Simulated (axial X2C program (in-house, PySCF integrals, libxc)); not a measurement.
# TeIn⁺: from the state search to constants

Aim: find the lowest determinant of TeIn⁺, scan the bond at several levels and fit the constants, once spin-free and once with spin–orbit coupling.

Computed with an in-house X2C program for linear molecules on PySCF integrals. Level: all-electron X2C, Te dyall-cv3z, In dyall-cv3z.

All values are calculated.

## (1) The job

File task.json:

```json
{
 "zs": [
  52,
  49
 ],
 "q": 1,
 "bas": [
  "dyall-cv3z",
  "dyall-cv3z"
 ],
 "levels": [
  "PBE0",
  "HF",
  "r2SCAN0"
 ],
 "cc": true,
 "r0": 2.64,
 "thr": -1.0,
 "nmax": 90,
 "npts": 10,
 "nst": 2,
 "ntry": 6
}
```

Keys: zs atomic numbers; q charge; bas basis sets; levels methods (HF also brings MP2); cc coupled cluster on or off; r0 starting distance in Å; thr threshold in hartree for freezing inner shells (an s shell follows its p shell); nmax most natural virtual spinors; npts points asked for on the curve; nst determinants followed; ntry starts of the search.

Launch:

```console
python so2c.py task.json out
```

Spin-free means the one-electron spin-free X2C Hamiltonian; two-component (2c) means X2C with spin–orbit coupling and atomic mean-field two-electron Coulomb and Gaunt terms. Basis: Te dyall-cv3z contracted to [11s12p8d4f1g], In dyall-cv3z contracted to [11s12p9d4f1g]; Gaussian nuclei, density fitting. Masses: Te 129.906 u, In 114.904 u.

Notation: σ, π±, δ± give the projection m of an orbital's angular momentum (0, ±1, ±2), α and β its spin, Λ and M_S the sums; ω is the projection of a spinor's total angular momentum and Ω the sum. Logs are in hartree.

The results follow Hamiltonian by Hamiltonian and level by level.

## (2) Which state to follow

PBE0 moves the distance from 2.640 Å to 3.312 Å and compares determinants there.

Spin-free determinants:

| ΔE (eV) | state | open shells |
| --- | --- | --- |
| 0.00 | M_S = 1, Λ = 0 | beyond closed shells: π+α, π-α |
| 0.46 | M_S = 1, Λ = 1 | beyond closed shells: σα, π+α, π+β, π-α |
| 0.74 | M_S = 0, Λ = 1 | beyond closed shells: σβ, π+α, π+β, π-α |
| 0.95 | M_S = 0, Λ = 0 | beyond closed shells: π+β, π-α |
| 0.95 | M_S = 0, Λ = 2 | beyond closed shells: π+α, π+β |
| 3.37 | M_S = 2, Λ = 1 | beyond closed shells: σα, 2 × π+α, π-α |
| 3.88 | M_S = 2, Λ = 0 | beyond closed shells: 2 × σα, π+α, π-α |

Two-component determinants:

```json
{"ΔE (eV)": "0.00", "state": "Ω = 1", "open shells": "excess of +ω over −ω: ω = -1/2, ω = 3/2"}
{"ΔE (eV)": "0.23", "state": "Ω = 2", "open shells": "excess of +ω over −ω: ω = 1/2, ω = 3/2"}
{"ΔE (eV)": "0.55", "state": "Ω = 0", "open shells": "closed shell"}
{"ΔE (eV)": "0.84", "state": "Ω = 0", "open shells": "closed shell"}
{"ΔE (eV)": "1.13", "state": "Ω = 1", "open shells": "excess of +ω over −ω: 2 × ω = 1/2"}
{"ΔE (eV)": "3.50", "state": "Ω = 3", "open shells": "excess of +ω over −ω: 2 × ω = 3/2"}
{"ΔE (eV)": "4.14", "state": "Ω = 0", "open shells": "excess of +ω over −ω: 3 × ω = 1/2, ω = -3/2"}
```

## (3) PBE0, spin-free

State followed: M_S = 1, Λ = 0 (beyond closed shells: π+α, π-α). The scan is laid around 3.312 Å, a first estimate of the minimum, and this SCF restarts from the orbitals of the search.

Output at 3.312 Å:

```text
spin-free X2C-1e  PBE0
basis functions 253  fitting functions 1280  grid points 5807
iter        total energy     max residual
   1     -12673.925425208     1.25e-05
   2     -12673.925425215     8.79e-06
   3     -12673.925425217     3.72e-06
converged
one-electron -18208.61163211  Coulomb 5465.69084876  exact exchange -83.31124322  xc functional -254.80195342  nuclear repulsion 407.10855478
```

Along the bond, energies from the lowest point:

| R (Å) | E (eV) | μ (D) | HOMO (eV) | LUMO (eV) | iterations |
| --- | --- | --- | --- | --- | --- |
| 2.881 | 0.2962 | 1.04 | -11.48 | -9.70 | 10 |
| 3.014 | 0.1277 | 1.67 | -11.48 | -9.44 | 9 |
| 3.113 | 0.0547 | 2.13 | -11.45 | -9.26 | 8 |
| 3.213 | 0.0147 | 2.59 | -11.40 | -9.09 | 8 |
| 3.312 | 0.0000 | 3.05 | -11.33 | -8.93 | 3 |
| 3.428 | 0.0055 | 3.57 | -11.22 | -8.76 | 9 |
| 3.544 | 0.0284 | 4.08 | -11.11 | -8.60 | 9 |
| 3.693 | 0.0737 | 4.73 | -10.94 | -8.41 | 9 |
| 3.875 | 0.1423 | 5.51 | -10.74 | -8.20 | 9 |
| 4.140 | 0.2482 | 6.63 | -10.43 | -7.91 | 9 |

Dipoles are positive if In is the positive end and refer to the centre of mass.

Outer orbitals at the reference distance:

| symmetry | occupied | ε (eV) | atomic character |
| --- | --- | --- | --- |
| δ-α | yes | -27.01 | 100% In d |
| δ+α | yes | -27.01 | 100% In d |
| δ-β | yes | -27.01 | 100% In d |
| δ+β | yes | -27.01 | 100% In d |
| π-β | yes | -26.94 | 100% In d |
| π+β | yes | -26.94 | 100% In d |
| π-α | yes | -26.94 | 100% In d |
| π+α | yes | -26.94 | 100% In d |
| σβ | yes | -26.93 | 100% In d |
| σα | yes | -26.92 | 100% In d |
| σα | yes | -22.74 | 93% Te s, 4% In p, 2% In d |
| σβ | yes | -20.66 | 92% Te s, 4% In p, 2% In d |
| σα | yes | -14.84 | 80% In s, 17% Te p |
| σβ | yes | -14.76 | 84% In s, 13% Te p |
| π-α | yes | -12.89 | 97% Te p |
| π+α | yes | -12.89 | 97% Te p |
| σα | yes | -11.88 | 68% Te p, 16% In s, 12% In p |
| σβ | yes | -11.33 | 69% Te p, 16% In p, 11% In s |
| π-β | no | -8.93 | 92% Te p, 6% In p |
| π+β | no | -8.93 | 92% Te p, 6% In p |
| π+α | no | -6.68 | 96% In p |
| π-α | no | -6.68 | 96% In p |

PBE0 fields in the half plane through the axis: z from -2.4 to 5.7 Å across, distance from the axis 0.15 to 2.25 Å upwards; Te lies at z = 0 and In at z = 3.312 Å; the ELF is damped to zero where the density is low.

log10 density (e/bohr³). Ten even steps from ' ' (-4.56 ) to '@' (1.83 ):
```
    ......::::::::::::::::..........::::::::......      
  ....::::::----------::::::::::::::::::::::::::......  
....::::--------------------::::--------------::::....  
..::::----==============----------==========----::::....
..::----====++++++++++======----====++++++====----::::..
::::--====++++******++++==========++******++====----::..
::----====++**######**++++======++**######**++====--::::
::----==++++**%%@@%%**++++======++**%%@@%%##++====--::::
```

ELF. Ten even steps from ' ' (0.00 ) to '@' (0.90 ):
```
        ....::::::::::..            ..::::::..          
      ..--==++++++++====::        ..--==++++++==::      
    ::==**############**==::    ..::====++****##**--    
  ::++##%%%%%%%%%%%%%%%%##--....::--------==**####**::  
..==##%%@@@@##**++**##%%%%++::..::::::::::--==**##%%++..
::**%%@@@@%%==::--::==##@@##--::::--==++==----++##%%##::
--##@@@@@@++--##%%##--++@@%%--::::++%%%%%%++--==**%%%%==
==##@@@@@@==++**%%**++--%%%%==::::##==%%::##----**%%%%++
```

Re = 3.338 Å, ωe = 87.4 cm⁻¹, ωexe = 0.329 cm⁻¹, Be = 0.02481 cm⁻¹, De = 0.782 eV, μ = 3.17 D.

## (4) HF, spin-free

The SCF at the reference distance of 3.312 Å:

```text
spin-free X2C-1e  HF
basis functions 253  fitting functions 1280  grid points 5807
iter        total energy     max residual
   1     -12669.057201448     2.22e-01
   2     -12669.092614388     4.65e-03
   3     -12669.093584730     1.84e-03
   4     -12669.093686684     6.26e-04
   5     -12669.093705786     3.64e-04
   6     -12669.093710821     1.08e-04
   7     -12669.093711928     7.26e-05
   8     -12669.093712583     5.77e-05
   9     -12669.093713101     3.59e-05
  10     -12669.093713267     6.41e-06
  11     -12669.093713272     4.46e-06
  12     -12669.093713273     2.21e-06
converged
one-electron -18207.23438119  Coulomb 5464.41366203  exact exchange -333.38154889  xc functional 0.00000000  nuclear repulsion 407.10855478
```

Re = 3.533 Å, ωe = 67.8 cm⁻¹, ωexe = 0.33 cm⁻¹, Be = 0.02215 cm⁻¹, De = 0.477 eV, μ = 4.57 D.

## (5) r2SCAN0, spin-free

The SCF at the reference distance of 3.312 Å:

```text
spin-free X2C-1e  r2SCAN0
basis functions 253  fitting functions 1280  grid points 5807
iter        total energy     max residual
   1     -12674.579338102     8.65e-02
   2     -12674.583679517     1.63e-03
   3     -12674.583696767     1.19e-03
   4     -12674.583716015     1.93e-04
   5     -12674.583716995     5.74e-05
   6     -12674.583717145     2.80e-05
   7     -12674.583717223     1.43e-05
   8     -12674.583717253     7.65e-06
   9     -12674.583717256     3.28e-06
  10     -12674.583717257     5.28e-07
converged
one-electron -18208.40679795  Coulomb 5465.52044866  exact exchange -83.32321917  xc functional -255.48270358  nuclear repulsion 407.10855478
```

Re = 3.319 Å, ωe = 89.2 cm⁻¹, ωexe = 0.336 cm⁻¹, Be = 0.0251 cm⁻¹, De = 0.781 eV, μ = 3.05 D.

## (6) MP2 and beyond, spin-free

Correlated methods: 8 electrons correlated (frozen shells, counted by type: Te 4 s, 3 p, 2 d; In 4 s, 3 p, 2 d), 310 virtual spinors in MP2, 90 natural virtuals in coupled cluster.

Output of the correlated part at 3.312 Å:

```text
correlated 8  virtual 310  natural virtual 90  E(MP2) -0.117756147  MP2 remainder -0.003421125
iter   CCSD correlation   residual
   1     -0.132871808   1.20e-01
   2     -0.139829196   4.60e-02
   3     -0.140184930   1.04e-02
   4     -0.140228755   4.00e-03
   5     -0.140225583   1.81e-03
   6     -0.140225172   8.22e-04
   7     -0.140229646   3.10e-04
   8     -0.140230067   9.34e-05
   9     -0.140229703   3.21e-05
  10     -0.140229702   1.20e-05
(T) -0.004303583  T1 0.0146  D1 0.0299  max T2 0.075
```

T1 in the output is the amplitude norm over the root of the electron number; divide by √2 for the Lee–Taylor value.

MP2: Re = 3.418 Å, ωe = 79.9 cm⁻¹, Be = 0.02366 cm⁻¹, De = 0.620 eV.

CCSD: Re = 3.426 Å, ωe = 78.6 cm⁻¹, ωexe = 0.337 cm⁻¹, Be = 0.02356 cm⁻¹, De = 0.603 eV. T1 at Re = 0.010 (Lee–Taylor, the printed value over √2).

CCSD(T): Re = 3.411 Å, ωe = 80.7 cm⁻¹, ωexe = 0.333 cm⁻¹, Be = 0.02376 cm⁻¹, De = 0.631 eV. T1 at Re = 0.010 (Lee–Taylor, the printed value over √2).

## (7) A higher determinant, spin-free

State: M_S = 1, Λ = 1 (beyond closed shells: σα, π+α, π+β, π-α).

Output at the reference distance:

```text
spin-free X2C-1e  PBE0
basis functions 253  fitting functions 1280  grid points 5807
iter        total energy     max residual
   1     -12673.908468530     9.75e-06
   2     -12673.908468534     9.61e-06
   3     -12673.908468537     2.58e-06
   4     -12673.908468538     1.26e-06
converged
one-electron -18207.92706103  Coulomb 5464.99827489  exact exchange -83.30450115  xc functional -254.78373602  nuclear repulsion 407.10855478
```

| R (Å) | E above the lowest PBE0 point (eV) |
| --- | --- |
| 2.881 | 0.358 |
| 3.014 | 0.372 |
| 3.113 | 0.398 |
| 3.213 | 0.428 |
| 3.312 | 0.461 |
| 3.428 | 0.500 |
| 3.544 | 0.538 |
| 3.693 | 0.584 |
| 3.875 | 0.634 |

No constants are quoted: the lowest point is the short end of the scan.

## (8) The spin-free curves together

Energy (eV) of the followed determinant, spin-free, from each level's lowest point:

| R (Å) | PBE0 | HF | MP2 | CCSD | CCSD(T) | r2SCAN0 |
| --- | --- | --- | --- | --- | --- | --- |
| 2.881 | 0.296 | 0.467 | 0.384 | n/a | n/a | 0.278 |
| 3.014 | 0.128 | 0.252 | 0.186 | 0.189 | 0.181 | 0.116 |
| 3.113 | 0.055 | 0.146 | 0.094 | 0.097 | 0.091 | 0.047 |
| 3.213 | 0.015 | 0.076 | 0.038 | 0.040 | 0.036 | 0.011 |
| 3.312 | 0.000 | 0.032 | 0.009 | 0.010 | 0.008 | 0.000 |
| 3.428 | 0.005 | 0.006 | 0.000 | 0.000 | 0.000 | 0.009 |
| 3.544 | 0.028 | 0.000 | 0.010 | 0.008 | 0.011 | 0.035 |
| 3.693 | 0.074 | 0.011 | 0.040 | 0.037 | 0.043 | 0.084 |
| 3.875 | 0.142 | 0.042 | 0.092 | n/a | n/a | 0.156 |
| 4.140 | 0.248 | 0.101 | 0.177 | n/a | n/a | 0.265 |

[end of part 1 of 2]

Cost: 13 timed runs behind this (inputs of 2 atoms) took 6.9 s to 1.7 min of wall time each (median 16 s), on one thread of Arm Neoverse V1. The hosts were shared with other jobs.
